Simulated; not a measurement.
# GaIr4: one candidate of a structure search, part 2 of 2

The task: take a trial cell of GaIr4 to zero force and stress.

DFT PBE, scalar-relativistic, plane waves, PAW. The steps go on from the part before.

### Step 5. Final relaxation

The end of the coarse run is made exact in the group found at a tolerance of 0.06 Å and reduced to its primitive cell.

Input file input.yaml:

```yaml
crystal:
  lattice:
    - [4.4629087785, 0.0, 0.0]
    - [0.0, 4.4629087785, 0.0]
    - [0.0, 0.0, 4.4629087785]
  atoms:
    - { symbol: Ga, position: [0.0, 0.0, 0.0] }
    - { symbol: Ir, position: [0.5, 0.0, 0.0] }
    - { symbol: Ir, position: [0.0, 0.5, 0.0] }
    - { symbol: Ir, position: [0.0, 0.0, 0.5] }
    - { symbol: Ir, position: [0.5, 0.5, 0.5] }
basis:
  ecutwfc: 420
kpoints:
  mp_grid: { grid: [8, 8, 8] }
hamiltonian:
  xc: pbe
scf:
  occupations: { method: gaussian, width: 0.1 }
output:
  forces: true
  stress: true
  eigenvalues: true
relax:
  adjacent_minimum: "off"
  f_tol: 0.01
  max_steps: 80
  cell: { stress_tol: 0.05 }
```

Launch:

```bash
$ dft run input.yaml --threads 1 --pin off --max-ram 2560MiB --backend cpu --events-out ev --progress --plain --runs-dir out
```

Output, shortened:

```text
Warning: RAYON_NUM_THREADS=1 ignored (pool sized by the plan → 1); use --threads N
[...]
Pseudopotentials: kind: paw
Pseudopotential: Ga, paw, valence charge 13, recommended cutoff 420 eV (normal), Ga.paw
Pseudopotential: Ir, paw, valence charge 17, recommended cutoff 420 eV (normal), Ir.paw
Functional definition: PBE
[...]
Crystal: 5 atoms, lattice volume = 88.890 Å³
Basis set: ecut = 420 eV, 1743 PW (Γ), exchange–correlation on 60×60×60 points (8 copies of the dense FFT grid, shifted against one another)
Bands: 49, of which v1, the nominal top of the filled ones, is band 41 counted from 1 (40 counted from 0)
Symmetry: 48 space group operations
Space group: Pm-3m (ITA 221), of the structure as read, at distance tolerance 4.5e-5 Å
k-points: 35 of 512
[...]
SCF iter   1: F=—  HF=-51515.951200 eV  |F-HF|=—  |Δ(HF+E_count)|=         —  Δρ=8.42e-3  dr2=3.12e-2  ethr=1.77e-3  ⟨swp⟩=6.3  Hψ=5797  notcnv=0  defer=1
[...]
       -0.000290       0.000000       0.000000
        0.000000      -0.000290      -0.000000
        0.000000      -0.000000      -0.000290
  P = ⅓ Tr σ = -0.0003 GPa (-0.003 kbar)
--- Band table (eV; the first three rows and the last of 35) ---
[...]
--- Relaxed structure (3 steps of the walk, 3 accepted, 1 SCFs on fresh bases) ---
  F+E_penalty+E_count = -51515.94858414 eV   max|allowed force component| = 1.225e-29 eV/Å   (the final SCF, on the basis selected at the relaxed cell)
  cell:  # Å, volume = 88.7464 Å³
    - [4.460501109778307, -5.617295671129438e-34, 1.6049416203226965e-35]
    - [-5.617295671129438e-34, 4.460501109778307, 4.012354050806741e-36]
    - [0.0, 4.012354050806741e-36, 4.460501109778307]
  atoms:
    - { symbol: Ga, position: [8.990446029499111e-36, 3.596178411533279e-37, 3.596178411808017e-37] }
    - { symbol: Ir, position: [0.5, -1.4384713647441458e-36, 1.348566904150001e-37] }
    - { symbol: Ir, position: [-1.2137102140082322e-35, 0.5, 1.9329458963320914e-36] }
    - { symbol: Ir, position: [-8.540923728241594e-36, 3.596178412023886e-37, 0.5] }
    - { symbol: Ir, position: [0.5, 0.5, 0.5] }
```

It took 63 s on 1 thread of Intel Xeon at 2.50GHz (Skylake/Cascade Lake), shared host; peak memory 0.45 GiB.

Step by step:

```
step  E - E(step 1) (eV/cell)  largest force component (eV/Å)  pressure (GPa)  volume (Å³)
   1                   0.0000                          0.0000           -0.28        88.89
   2                  -0.0002                          0.0000            0.09        88.70
   3                  -0.0002                          0.0000            0.00        88.75
   4                  -0.0001                          0.0000            0.00        88.75
```

Step 1 is the start. Step 4 repeats the geometry before it on a plane-wave basis chosen anew for that cell, so its energy need not be comparable with the rows above.

|  | before | after | change |
| --- | --- | --- | --- |
| a (Å) | 4.463 | 4.461 | -0.1 % |
| b (Å) | 4.463 | 4.461 | -0.1 % |
| c (Å) | 4.463 | 4.461 | -0.1 % |
| volume (Å³/atom) | 17.78 | 17.75 | -0.2 % |
| shortest distance (Å) | 2.231 | 2.230 | -0.1 % |
| space group (0.01 Å) | Pm-3m | Pm-3m | same |

The run keeps the 48 symmetry operations of the start, so it could not have lowered the symmetry.

### Step 6. A run with other settings

Input file input.yaml:

```yaml
crystal:
  lattice:
    - [4.4605011098, 0.0, 0.0]
    - [0.0, 4.4605011098, 0.0]
    - [0.0, 0.0, 4.4605011098]
  atoms:
    - { symbol: Ga, position: [0.0, 0.0, 0.0] }
    - { symbol: Ir, position: [0.5, 0.0, 0.0] }
    - { symbol: Ir, position: [0.0, 0.5, 0.0] }
    - { symbol: Ir, position: [0.0, 0.0, 0.5] }
    - { symbol: Ir, position: [0.5, 0.5, 0.5] }
basis:
  ecutwfc: 420
  ecutrho_ratio: 2
kpoints:
  mp_grid: { grid: [8, 8, 8] }
hamiltonian:
  xc: pbe
scf:
  occupations: { method: gaussian, width: 0.1 }
  max_iter: 50
output:
  forces: true
  eigenvalues: true
  stress: true
```

Launch:

```bash
$ dft run input.yaml --threads 1 --pin off --max-ram 2560MiB --backend cpu --events-out ev --progress --plain --runs-dir out
```

Output, shortened:

```text
Warning: basis.ecutrho_ratio = 2 (ecutrho = 840 eV) is below the records' recommended 1680 eV
settings of this run that can trade accuracy for cost: basis.ecutrho_ratio < 4. Do not mix this run's numbers with those of runs without the same settings; the input reference describes each key
Warning: RAYON_NUM_THREADS=1 ignored (pool sized by the plan → 1); use --threads N
[...]
[... 4 set-up lines as earlier in the session ...]
[...]
Crystal: 5 atoms, lattice volume = 88.746 Å³
Basis set: ecut = 420 eV, 1743 PW (Γ), exchange–correlation on 60×60×60 points (8 copies of the dense FFT grid, shifted against one another)
Bands: 49, of which v1, the nominal top of the filled ones, is band 41 counted from 1 (40 counted from 0)
[... 1 set-up line as earlier in the session ...]
[...]
SCF converged after 7 iterations
Free energy (F): -51515.964270 eV
[...]
E sigma→0 (E₀):  -51515.937183 eV
Entropy (-TS):   -0.054174 eV (-10.835 meV/atom)
Fermi energy:    16.874926 eV
[...]
--- Forces (eV/Å), atoms counted from 1 ---
  atom   1  Ga     0.00000000     0.00000000    -0.00000000
  atom   2  Ir    -0.00000000     0.00000000     0.00000000
  atom   3  Ir     0.00000000    -0.00000000     0.00000000
  atom   4  Ir     0.00000000    -0.00000000     0.00000000
  atom   5  Ir     0.00000000    -0.00000000     0.00000000
[...]
--- Stress (GPa, compression-positive) ---
        0.174150      -0.000000       0.000000
        0.000000       0.174150       0.000000
        0.000000       0.000000       0.174150
  P = ⅓ Tr σ = 0.1742 GPa (1.742 kbar)
--- Band table (eV; the first three rows and the last of 35) ---
[...]
settings of this run that can trade accuracy for cost: basis.ecutrho_ratio < 4. Do not mix this run's numbers with those of runs without the same settings; the input reference describes each key
```

Wall time 17 s (1 thread of Intel Xeon at 2.50GHz (Skylake/Cascade Lake), shared host); peak memory 0.44 GiB.

### Step 7. A look at that input

The run converged and reported no error, with warnings (cutoff below recommended). Its log warns: «basis.ecutrho_ratio = 2 (ecutrho = 840 eV) is below the records' recommended 1680 eV»

The suspect setting: basis.ecutrho_ratio is 2. The density cutoff must be at least four times the energy cutoff of the waves.

To undo it: delete basis.ecutrho_ratio (the default then holds).

```csv
run,ending,energy change,pressure (GPa),gap (eV),force (eV/Å),cycles,time
step 5,converged,0,0.0,0.00,0.00,-,63 s
altered,converged,-3.1 meV/atom,0.2,0.00,0.00,7,17 s
```


### Step 8. Results

What follows sums up all 2 parts. Changes of volume or cell count from the first structure of part 1.

| quantity | value |
| --- | --- |
| symmetry at the end (tolerance 0.05 Å) | space group Pm-3m (No. 221) |
| conventional cell | a = 4.461 Å, b = 4.461 Å, c = 4.461 Å, α = 90.00°, β = 90.00°, γ = 90.00° |
| volume | 17.75 Å³/atom |
| energy over the elements | +1.67 eV/atom |
| gap on the mesh | none (metal) |

The space group Pm-3m (No. 221) is kept, and the volume per atom shrinks by 3.6 % from the first guess. With a positive formation energy it can't be a ground state. No finished test with a distortion of lower symmetry is shown, so the end may be a saddle point. The runs treat Ir without spin-orbit coupling. Other magnetic orders were not searched.
